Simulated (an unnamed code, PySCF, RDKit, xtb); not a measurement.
# InN3H6: ranking a sample of isomers

A sample of isomers of InN3H6 is drawn. Aim: find which of them has the lowest free energy at 298.15 K, then its properties. The sample is small against all isomers, and the most stable one of this formula need not be in it. One structure proposed beforehand is put among the starts (marked given), to see whether the search confirms or beats it.

Plan: many cheap relaxations first (GFN2-xTB), then density-functional screening, relaxation at PBE0-D4/def2-SVP, vibrations and a final energy. The numbers are computed, not measured.

## Step 1: Drawing up candidates

Isomers were drawn by moving bonds and hydrogen atoms under normal valences; this is a sample, not all of them. O–O, O–halogen and N–halogen bonds and N–N–N chains are not drawn. That gives 2 candidates.

| label | SMILES | spin |
| --- | --- | --- |
| c454 | [NH2][In]([NH2])[NH2] | singlet |
| c478 | N[NH][InH][NH2] | singlet |

Candidates are built by distance geometry, with a force field where one applies, in up to four conformers (letters a to d).

## Step 2: Search with GFN2-xTB

All 7 starts are relaxed the same way. One of them, c454a (given structure), in full:

The input, start.xyz:

```xyz
10
c454a
In    -0.007030     0.008030     0.003610
N     -1.878030     0.592090    -0.618220
N      0.558760    -1.953890    -0.255190
N      1.215670     1.247070     1.097310
H     -2.150980     0.093530    -1.459330
H     -1.926280     1.583010    -0.835800
H      1.148620    -2.250440     0.517330
H     -0.257650    -2.558930    -0.242430
H      2.191860     1.014140     0.944750
H      1.105050     2.225380     0.847970
```

Launch:

```console
$ xtb start.xyz --gfn 2 --opt
```

The log of the run, shortened:

```text
* xtb version 6.7.1
[...]
          :  # basis functions                  28          :
[...]
          :  # electrons                        24          :
[...]
          :  Hamiltonian                  GFN2-xTB          :
[...]
          :  net charge                          0          :
          :  unpaired electrons                  0          :
[...]
   *** convergence criteria satisfied after 11 iterations ***
[...]
   *** GEOMETRY OPTIMIZATION CONVERGED AFTER 1 ITERATIONS ***
[...]
   *** convergence criteria satisfied after 3 iterations ***
[...]
         ::                     SUMMARY                     ::
         :::::::::::::::::::::::::::::::::::::::::::::::::::::
         :: total energy             -12.988843296698 Eh    ::
         :: gradient norm              0.000902652959 Eh/a0 ::
         :: HOMO-LUMO gap              3.025551871404 eV    ::
         ::.................................................::
         :: SCC energy               -13.108183894746 Eh    ::
         :: -> isotropic ES            0.050560451226 Eh    ::
         :: -> anisotropic ES          0.001332680074 Eh    ::
         :: -> anisotropic XC          0.009589993673 Eh    ::
         :: -> dispersion             -0.004259841455 Eh    ::
         :: repulsion energy           0.119340598047 Eh    ::
         :: add. restraining           0.000000000000 Eh    ::
         :: total charge              -0.000000000000 e     ::
         :::::::::::::::::::::::::::::::::::::::::::::::::::::
[...]
        12        2.0000           -0.3817024             -10.3867 (HOMO)
        13                         -0.2705154              -7.3611 (LUMO)
[...]
     #   Z          covCN         q      C6AA      α(0)
     1  49 In       2.455     0.202   281.343    32.248
     2   7 N        2.520    -0.397    30.343     8.181
     3   7 N        2.520    -0.401    30.432     8.193
     4   7 N        2.520    -0.398    30.351     8.182
     5   1 H        0.870     0.167     1.288     1.777
     6   1 H        0.867     0.164     1.308     1.791
     7   1 H        0.871     0.166     1.297     1.783
     8   1 H        0.870     0.165     1.299     1.784
     9   1 H        0.870     0.167     1.288     1.777
    10   1 H        0.867     0.164     1.309     1.792
[...]
     #   Z sym  total        # sym  WBO       # sym  WBO       # sym  WBO
 ---------------------------------------------------------------------------
     1  49 In   3.093 --     2 N    0.961     4 N    0.961     3 N    0.951
     2   7 N    3.166 --     1 In   0.961     6 H    0.934     5 H    0.932
                             4 N    0.169     3 N    0.166
     3   7 N    3.154 --     1 In   0.951     8 H    0.932     7 H    0.932
                             4 N    0.166     2 N    0.166
     4   7 N    3.166 --     1 In   0.961    10 H    0.934     9 H    0.932
                             2 N    0.169     3 N    0.166
     5   1 H    0.972 --     2 N    0.932
     6   1 H    0.973 --     2 N    0.934
     7   1 H    0.973 --     3 N    0.932
     8   1 H    0.973 --     3 N    0.932
     9   1 H    0.972 --     4 N    0.932
    10   1 H    0.973 --     4 N    0.934
[...]
molecular dipole:
                 x           y           z       tot (Debye)
 q only:        0.108       0.126      -0.239
   full:        0.207       0.262      -0.465       1.456
molecular quadrupole (traceless):
[...]
          | TOTAL ENERGY              -12.988843296698 Eh   |
          | GRADIENT NORM               0.000902652959 Eh/α |
          | HOMO-LUMO GAP               3.025551871404 eV   |
           -------------------------------------------------
[...]
```

## Step 3: The minima found

7 of the 7 relaxations converged; 2 ended on a minimum already found. 5 distinct structures remain:

| label | start | SMILES after | spin | energy (kcal/mol) |
| --- | --- | --- | --- | --- |
| c454a | given | [NH2][In]([NH2])[NH2] | singlet | 0.0 |
| c454b | drawn | [NH2][In]([NH2])[NH2] | singlet | 0.9 |
| c478a | drawn | N[NH][InH][NH2] | singlet | 24.6 |
| c478c | drawn | N[NH][InH][NH2] | singlet | 24.7 |
| c478b | drawn | N[NH][InH][NH2] | singlet | 24.9 |

## Step 4: Screening with a density functional

A choice of the minima (the low ones first, few conformers of a pattern, up to a cap) and the lowest that fell apart get a single point at r2SCAN-D4/def2-SVP on the tight-binding geometry, and one at HF/STO-3G for comparison. The lowest singlets are also tried as triplets at the same geometry (label ending in t). Within 30 kcal/mol but not screened, among others: c478b. The first, c454a:

The input, input.yaml:

```yaml
crystal:
  periodic: [false, false, false]
  atoms:
    - {symbol: In, position_ang: [-0.007030, 0.008030, 0.003610]}
    - {symbol: "N", position_ang: [-1.878030, 0.592090, -0.618220]}
    - {symbol: "N", position_ang: [0.558760, -1.953890, -0.255190]}
    - {symbol: "N", position_ang: [1.215670, 1.247070, 1.097310]}
    - {symbol: H, position_ang: [-2.150980, 0.093530, -1.459330]}
    - {symbol: H, position_ang: [-1.926280, 1.583010, -0.835800]}
    - {symbol: H, position_ang: [1.148620, -2.250440, 0.517330]}
    - {symbol: H, position_ang: [-0.257650, -2.558930, -0.242430]}
    - {symbol: H, position_ang: [2.191860, 1.014140, 0.944750]}
    - {symbol: H, position_ang: [1.105050, 2.225380, 0.847970]}
basis:
  gaussian: {orbitals: def2-SVP}
hamiltonian: {xc: {name: r2SCAN}, dispersion: d4}
scf: {lower_state_search: "off"}
output: {orbitals: {seedname: orbitals}}
```

Launch:

```console
$ dft run input.yaml --threads 2 --pin off --max-ram 5220MiB --events-out events.jsonl --progress --plain --runs-dir runs
```

The log of the run, shortened:

```text
Warning: RAYON_NUM_THREADS=2 ignored (pool sized by the plan → 2); use --threads N
Functional definition: r2SCAN
  name "r2SCAN"
[...]
1180 factors; their error is unknown
[...]
mean field -9737.42694213 eV, -357.8438398584 hartree, gradient 3.3e-6 eV, S^2 0.000000; 0 other end points of the search recorded, 0 dependent functions left out
reference -9737.42695647 eV, -357.8438403852 hartree; 24, 24 occupied and 74, 74 virtual orbitals, 1180 factors
Total energy: -9737.46754140 eV, -357.8453318537 hartree
Checks for a lower state left out: stability, starts, cluster_reference, orbital_swaps, neighbouring_geometries, increment
```

Wall time 0.76 s (2 threads of Intel Xeon 6975P-C (Granite Rapids), shared host).

Relative energies in kcal/mol, each column from its lowest structure that stays in one piece:

| label | SMILES | spin | GFN2-xTB | HF/STO-3G | r2SCAN-D4/def2-SVP |
| --- | --- | --- | --- | --- | --- |
| c454b | [NH2][In]([NH2])[NH2] | singlet | 0.9 | 0.0 | 0.0 |
| c454a | [NH2][In]([NH2])[NH2] | singlet | 0.0 | 0.1 | 0.2 |
| c478c | N[NH][InH][NH2] | singlet | 24.7 | 46.2 | 40.9 |
| c478a | N[NH][InH][NH2] | singlet | 24.6 | 39.8 | 44.4 |
| c454bt | [NH2][In]([NH2])[NH2] | triplet | – | – | 85.0 |
| c478ct | N[NH][InH][NH2] | triplet | – | – | 95.6 |

Measured from c454b, GFN2-xTB misplaces c478a by 21 kcal/mol against r2SCAN-D4/def2-SVP, so minima dropped on its energies alone could hide the lowest isomer.

## Step 5: Relaxing the best candidates

3 candidates are relaxed at PBE0-D4/def2-SVP (chosen among the lowest in one piece). The first, c454a:

The input, input.yaml:

```yaml
crystal:
  periodic: [false, false, false]
  atoms:
    - symbol: In
      position_ang: [-0.007030, 0.008030, 0.003610]
    - symbol: "N"
      position_ang: [-1.878030, 0.592090, -0.618220]
    - symbol: N
      position_ang: [0.558760, -1.953890, -0.255190]
    - symbol: N
      position_ang: [1.215670, 1.247070, 1.097310]
    - symbol: H
      position_ang: [-2.150980, 0.093530, -1.459330]
    - symbol: H
      position_ang: [-1.926280, 1.583010, -0.835800]
    - symbol: H
      position_ang: [1.148620, -2.250440, 0.517330]
    - symbol: H
      position_ang: [-0.257650, -2.558930, -0.242430]
    - symbol: H
      position_ang: [2.191860, 1.014140, 0.944750]
    - symbol: H
      position_ang: [1.105050, 2.225380, 0.847970]
basis:
  gaussian: {orbitals: def2-SVP}
magnetization: {spin_polarized: false, initial_magnetization: 0}
hamiltonian: {xc: pbe0, dispersion: d4}
scf: {lower_state_search: off}
relax: {f_tol: 0.003}
```

Launch:

```console
$ dft run input.yaml --threads 2 --pin off --max-ram 5220MiB --events-out events.jsonl --progress --plain --runs-dir runs
```

The log of the run, shortened:

```text
Warning: RAYON_NUM_THREADS=2 ignored (pool sized by the plan → 2); use --threads N
[...]
Functional definition: PBE0
  name "PBE0"
[...]
1175 factors; integrals over basis functions are off by at most 5.4e-4 eV
[...]
mean field -9732.84444134 eV, -357.6754360605 hartree, gradient 7.5e-6 eV, S^2 0.000000; 0 other end points of the search recorded, 0 dependent functions left out
[...]
reference -9732.84447724 eV, -357.6754373797 hartree; 24, 24 occupied and 74, 74 virtual orbitals, 1175 factors
relax step   1: F+E_penalty+E_count = -9732.98281446 eV  Δ(F+E_penalty+E_count) = +0.000e0 eV  max|allowed force component| = 3.341e-1 eV/Å  Δτ_max = 0.0000 Å  (15 SCF iters, accepted)
[...]
relax step   5: F+E_penalty+E_count = -9733.01828295 eV  Δ(F+E_penalty+E_count) = -4.466e-3 eV  max|allowed force component| = 2.018e-2 eV/Å  Δτ_max = 0.0188 Å  (20 SCF iters, accepted)
[...]
Atom 1 at    -1.836047     0.619308    -0.642536 Å, force     0.001172     0.002526     0.000983 eV/Å
Atom 2 at     0.531520    -1.952202    -0.205563 Å, force    -0.000596    -0.000245     0.000948 eV/Å
Atom 3 at     1.209735     1.270677     1.043637 Å, force    -0.002198     0.001797    -0.000782 eV/Å
Atom 4 at    -2.232421     0.088617    -1.413719 Å, force     0.000151    -0.001612    -0.001424 eV/Å
Atom 5 at    -1.927503     1.607748    -0.861302 Å, force    -0.000704    -0.000509     0.000883 eV/Å
Atom 6 at     1.179506    -2.314084     0.489444 Å, force     0.000422    -0.000738    -0.000019 eV/Å
Atom 7 at    -0.233329    -2.616348    -0.293851 Å, force     0.000031    -0.000731    -0.000074 eV/Å
Atom 8 at     2.198960     1.036392     1.039394 Å, force     0.001460    -0.001221    -0.000678 eV/Å
Atom 9 at     1.119891     2.259524     0.826049 Å, force    -0.000183    -0.000507     0.001157 eV/Å
Dipole moment:     0.086819     0.069913    -0.184199 e Å
Checks for a lower state left out: stability, starts, cluster_reference, orbital_swaps, neighbouring_geometries, increment
```

Wall time 8.1 s (2 threads of Intel Xeon 6975P-C (Granite Rapids), shared host).

Energy change by step (eV): 0.0000, -0.0260, -0.0310, -0.0295, -0.0355, -0.0355.

After the run. Bond lengths: In1–N2 2.038 Å, In1–N3 2.039 Å, In1–N4 2.038 Å, N2–H5 1.017 Å, N2–H6 1.016 Å, N3–H7 1.017 Å, N3–H8 1.017 Å, N4–H9 1.017 Å, N4–H10 1.016 Å. Some angles: N2–In1–N3 119.6°, N2–In1–N4 120.7°, N3–In1–N4 119.5°, In1–N2–H5 115.9°, In1–N2–H6 116.5°, In1–N3–H7 115.8°, In1–N3–H8 115.8°, In1–N4–H9 115.9°, In1–N4–H10 116.5°, H5–N2–H6 108.0°.

## Step 6: After refinement

| label | spin | r2SCAN-D4/def2-SVP (kcal/mol) | PBE0-D4/def2-SVP, relaxed (kcal/mol) | time |
| --- | --- | --- | --- | --- |
| c454a | singlet | 0.2 | 0.0 | 8.1 s |
| c454b | singlet | 0.0 | 0.3 | 12 s |
| c478c | singlet | 40.9 | 34.4 | 14 s |

c454a: Bond lengths: In1–N2 2.038 Å, In1–N3 2.039 Å, In1–N4 2.038 Å, N2–H5 1.017 Å, N2–H6 1.016 Å, N3–H7 1.017 Å, N3–H8 1.017 Å, N4–H9 1.017 Å, N4–H10 1.016 Å. Some angles: N2–In1–N3 119.6°, N2–In1–N4 120.7°, N3–In1–N4 119.5°, In1–N2–H5 115.9°, In1–N2–H6 116.5°, In1–N3–H7 115.8°, In1–N3–H8 115.8°, In1–N4–H9 115.9°, In1–N4–H10 116.5°, H5–N2–H6 108.0°.

c454b: Bond lengths: In1–N2 2.037 Å, In1–N3 2.037 Å, In1–N4 2.037 Å, N2–H5 1.016 Å, N2–H6 1.016 Å, N3–H7 1.016 Å, N3–H8 1.016 Å, N4–H9 1.016 Å, N4–H10 1.016 Å. Some angles: N2–In1–N3 119.4°, N2–In1–N4 119.4°, N3–In1–N4 119.4°, In1–N2–H5 116.6°, In1–N2–H6 116.6°, In1–N3–H7 116.6°, In1–N3–H8 116.6°, In1–N4–H9 116.6°, In1–N4–H10 116.6°, H5–N2–H6 108.2°.

c478c: Bond lengths: In1–N3 2.034 Å, N2–N3 1.400 Å, In1–N4 2.030 Å, N2–H5 1.020 Å, N2–H6 1.020 Å, N3–H7 1.013 Å, In1–H8 1.709 Å, N4–H9 1.014 Å, N4–H10 1.015 Å. Some angles: In1–N3–N2 126.1°, N3–In1–N4 107.8°, In1–N3–H7 123.1°, N2–N3–H7 110.8°, N3–In1–H8 126.4°, N4–In1–H8 125.6°, N3–N2–H5 111.3°, N3–N2–H6 111.3°, In1–N4–H9 121.3°, In1–N4–H10 118.8°.

## Step 7: Harmonic analysis of the finalists

The lowest few in one piece go on as finalists. Harmonic vibrations at PBE0-D4/def2-SVP test each finalist and give the zero-point energy and the thermal terms. The first, c454a:

The input, input.yaml:

```yaml
crystal:
  periodic: [false, false, false]
  atoms:
    - {symbol: In, position_ang: [-0.010322, 0.000359, 0.018448]}
    - {symbol: "N", position_ang: [-1.836047, 0.619308, -0.642536]}
    - {symbol: "N", position_ang: [0.531520, -1.952202, -0.205563]}
    - {symbol: "N", position_ang: [1.209735, 1.270677, 1.043637]}
    - {symbol: H, position_ang: [-2.232421, 0.088617, -1.413719]}
    - {symbol: H, position_ang: [-1.927503, 1.607748, -0.861302]}
    - {symbol: H, position_ang: [1.179506, -2.314084, 0.489444]}
    - {symbol: H, position_ang: [-0.233329, -2.616348, -0.293851]}
    - {symbol: H, position_ang: [2.198960, 1.036392, 1.039394]}
    - {symbol: H, position_ang: [1.119891, 2.259524, 0.826049]}
basis:
  gaussian:
    orbitals: def2-SVP
hamiltonian:
  xc: pbe0
  dispersion: d4
scf:
  lower_state_search: off
phonons: {}
```

Launch:

```console
$ dft run input.yaml --threads 2 --pin off --max-ram 5220MiB --events-out events.jsonl --progress --plain --runs-dir runs
```

The log of the run, shortened:

```text
Warning: RAYON_NUM_THREADS=2 ignored (pool sized by the plan → 2); use --threads N
Functional definition: PBE0
  name "PBE0"
[...]
1175 factors; integrals over basis functions are off by at most 5.6e-4 eV
[...]
mean field -9732.87896610 eV, -357.6767048218 hartree, gradient 3.7e-6 eV, S^2 0.000000; 0 other end points of the search recorded, 0 dependent functions left out
[...]
reference -9732.87900173 eV, -357.6767061314 hartree; 24, 24 occupied and 74, 74 virtual orbitals, 1175 factors
[...]
1175 factors; integrals over basis functions are off by at most 5.6e-4 eV
mean field -9732.87889469 eV, -357.6767021976 hartree, gradient 2.7e-6 eV, S^2 0.000000; 0 other end points of the search recorded, 0 dependent functions left out
[...]
reference -9732.87893033 eV, -357.6767035072 hartree; 24, 24 occupied and 74, 74 virtual orbitals, 1175 factors
[...]
1175 factors; integrals over basis functions are off by at most 5.6e-4 eV
[...]
Atom 3 at     1.209735     1.270677     1.043637 Å, force    -0.002163     0.001769    -0.000774 eV/Å
Atom 4 at    -2.232421     0.088617    -1.413719 Å, force     0.000151    -0.001608    -0.001425 eV/Å
Atom 5 at    -1.927503     1.607748    -0.861302 Å, force    -0.000705    -0.000515     0.000881 eV/Å
Atom 6 at     1.179506    -2.314084     0.489444 Å, force     0.000418    -0.000739    -0.000022 eV/Å
Atom 7 at    -0.233329    -2.616348    -0.293851 Å, force     0.000024    -0.000738    -0.000073 eV/Å
Atom 8 at     2.198960     1.036392     1.039394 Å, force     0.001431    -0.001214    -0.000677 eV/Å
Atom 9 at     1.119891     2.259524     0.826049 Å, force    -0.000186    -0.000486     0.001152 eV/Å
Dipole moment:     0.086819     0.069913    -0.184198 e Å
Vibrations: 113.21 118.83 144.65 153.02 225.24 233.73 388.66 403.07 435.55 590.47 611.85 611.87 713.55 797.25 797.94 1526.46 1531.81 1540.56 3569.21 3572.18 3572.73 3671.14 3674.95 3675.11 cm⁻¹, zero-point energy 2.025470 eV
Checks for a lower state left out: stability, starts, cluster_reference, orbital_swaps, neighbouring_geometries, increment
```

Run time: 70 s. Hardware: 2 threads of Intel Xeon 6975P-C (Granite Rapids), shared host.

## Step 8: Zero-point energy and free-energy terms

At 298.15 K and 1 atm, ideal gas, rigid rotor and harmonic oscillator:

| label | SMILES | spin | point group | lowest mode (cm⁻¹) | zero-point (kcal/mol) | G − E (kcal/mol) |
| --- | --- | --- | --- | --- | --- | --- |
| c454a | [NH2][In]([NH2])[NH2] | singlet | Cs | 113 | 46.7 | 26.3 |
| c454b | [NH2][In]([NH2])[NH2] | singlet | C3v | 117 | 46.6 | 26.7 |
| c478c | N[NH][InH][NH2] | singlet | C1 | 81 | 46.1 | 25.5 |

Chiral structures get −RT ln 2 for their mirror image.

## Step 9: Energies at the top level

Each finalist gets a single point at CCSD(T)/def2-SVP + MP2/def2-TZVPP - MP2/def2-SVP.

c454a, CCSD(T)/def2-SVP:

input.yaml, as its differences from that of step 7:

```diff
@@ -6,3 +6,3 @@
     - {symbol: "N", position_ang: [0.531520, -1.952202, -0.205563]}
-    - {symbol: "N", position_ang: [1.209735, 1.270677, 1.043637]}
+    - {symbol: N, position_ang: [1.209735, 1.270677, 1.043637]}
     - {symbol: H, position_ang: [-2.232421, 0.088617, -1.413719]}
@@ -14,9 +14,3 @@
 basis:
-  gaussian:
-    orbitals: def2-SVP
-hamiltonian:
-  xc: pbe0
-  dispersion: d4
-scf:
-  lower_state_search: off
-phonons: {}
+  gaussian: {orbitals: def2-SVP}
+correlation: {method: ccsd_t, frozen_orbitals: {"N": 1, H: 0, In: 4}}
```

Launch:

```console
$ dft run input.yaml --threads 2 --pin off --max-ram 5220MiB --events-out events.jsonl --progress --plain --runs-dir runs
```

The log of the run, shortened:

```text
Warning: RAYON_NUM_THREADS=2 ignored (pool sized by the plan → 2); use --threads N
Functional definition: HF
  name "HF"
[...]
1085 factors; integrals over basis functions are off by at most 1.4e-3 eV
[...]
mean field -9684.95208194 eV, -355.9154243150 hartree, gradient 2.2e-6 eV, S^2 0.000000; 0 other end points of the search recorded, 0 dependent functions left out
7 core orbitals not correlated: weight in the atoms' cores, before any rotation towards them, 1.000 or more for the frozen orbitals, at most 0.000 for the correlated occupied ones
reference -9684.95208194 eV, -355.9154243150 hartree; 17, 17 occupied and 74, 74 virtual orbitals, 1085 factors
second order -16.79721956 eV of doubles, -0.00000000 eV of singles
cycle   1  -17.16779277 eV  change   -3.7e-1 eV  update   1.0e-1
[...]
cycle  10  -17.72334509 eV  change    1.1e-5 eV  update   2.2e-5
perturbative correction -0.50430537 eV, -0.0185328804 hartree
Total energy: -9703.17973239 eV, -356.5852781140 hartree
```

Wall time 5.7 s (2 threads of Intel Xeon 6975P-C (Granite Rapids), shared host).

## Step 10: c454a at MP2/def2-TZVPP

The input, input.yaml:

```yaml
crystal:
  periodic: [false, false, false]
  atoms:
    - {symbol: In, position_ang: [-0.010322, 0.000359, 0.018448]}
    - {symbol: N, position_ang: [-1.836047, 0.619308, -0.642536]}
    - {symbol: N, position_ang: [0.531520, -1.952202, -0.205563]}
    - {symbol: N, position_ang: [1.209735, 1.270677, 1.043637]}
    - {symbol: H, position_ang: [-2.232421, 0.088617, -1.413719]}
    - {symbol: H, position_ang: [-1.927503, 1.607748, -0.861302]}
    - {symbol: H, position_ang: [1.179506, -2.314084, 0.489444]}
    - {symbol: H, position_ang: [-0.233329, -2.616348, -0.293851]}
    - {symbol: H, position_ang: [2.198960, 1.036392, 1.039394]}
    - {symbol: H, position_ang: [1.119891, 2.259524, 0.826049]}
basis:
  gaussian: {orbitals: def2-TZVPP}
correlation: {method: mp2, frozen_orbitals: {"N": 1, H: 0, In: 4}}
```

Launch:

```console
$ dft run input.yaml --threads 2 --pin off --max-ram 5220MiB --events-out events.jsonl --progress --plain --runs-dir runs
```

The log of the run:

```text
Warning: RAYON_NUM_THREADS=2 ignored (pool sized by the plan → 2); use --threads N
Functional definition: HF
  name "HF"
  exchange = exact_x
  correlation = 0
1530 factors; integrals over basis functions are off by at most 9.3e-4 eV
mean field evaluation 1: about -9684.2931 eV, gradient 5.8e1 eV
mean field evaluation 2: about -9684.3461 eV, gradient 5.8e1 eV
mean field evaluation 4: about -9691.0099 eV, gradient 3.2e0 eV
mean field evaluation 8: about -9691.0588 eV, gradient 2.3e-1 eV
mean field -9691.05906249 eV, -356.1398517106 hartree, gradient 2.1e-6 eV, S^2 0.000000; 0 other end points of the search recorded, 0 dependent functions left out
7 core orbitals not correlated: weight in the atoms' cores, before any rotation towards them, 1.000 or more for the frozen orbitals, at most 0.000 for the correlated occupied ones
reference -9691.05906249 eV, -356.1398517106 hartree; 17, 17 occupied and 203, 203 virtual orbitals, 1530 factors
second order -25.82978929 eV of doubles, -0.00000000 eV of singles
Total energy: -9716.88885178 eV, -357.0890789589 hartree
```

Wall time 3.3 s (2 threads of Intel Xeon 6975P-C (Granite Rapids), shared host).

[end of part 1 of 2]
